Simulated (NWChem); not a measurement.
A series in which one site is exchanged, each optimised at B3LYP/6-31G* with NWChem, gas phase unless a solvent is named. Pople sets run with spherical d functions. This build's default masses of Se (78.918 u) and Br (79.917 u) are each other's, which moves their modes by up to 0.6 %.

A: CC(C)(Cl)Br (C3H6BrCl; site = Br)
B: CC(C)Cl (C$_{3}$H$_{7}$Cl; site = H)
C: FC(C)(C)Cl (C$_{3}$H$_{6}$ClF; site = F)
D: CC(C)(Cl)Cl (C3H6Cl2; site = Cl)

Values for A:

```
Quantity                                              Result
----------------------------------------------------  ------
dipole (D), B3LYP/6-31G*                                2.50
orbital gap (eV), B3LYP/6-31G*                          6.66
highest harmonic frequency (cm⁻¹), B3LYP/6-31G*         3167
static polarisability, B3LYP/def2-SVPD (bohr³)          76.2
lowest singlet excitation, B3LYP/def2-SVPD, TDA (eV)    5.42
```

### Question
How do these values change for the other members?

### Answer
```tsv
change from A	B	C	D
dipole (D), B3LYP/6-31G*	-0.13	-0.01	+0.01
orbital gap (eV), B3LYP/6-31G*	+1.90	+1.89	+1.13
highest harmonic frequency (cm⁻¹), B3LYP/6-31G*	-18	+1	-1
static polarisability, B3LYP/def2-SVPD (bohr³)	-21.7	-21.4	-8.2
lowest singlet excitation, B3LYP/def2-SVPD, TDA (eV)	+1.57	+1.57	+1.10
```
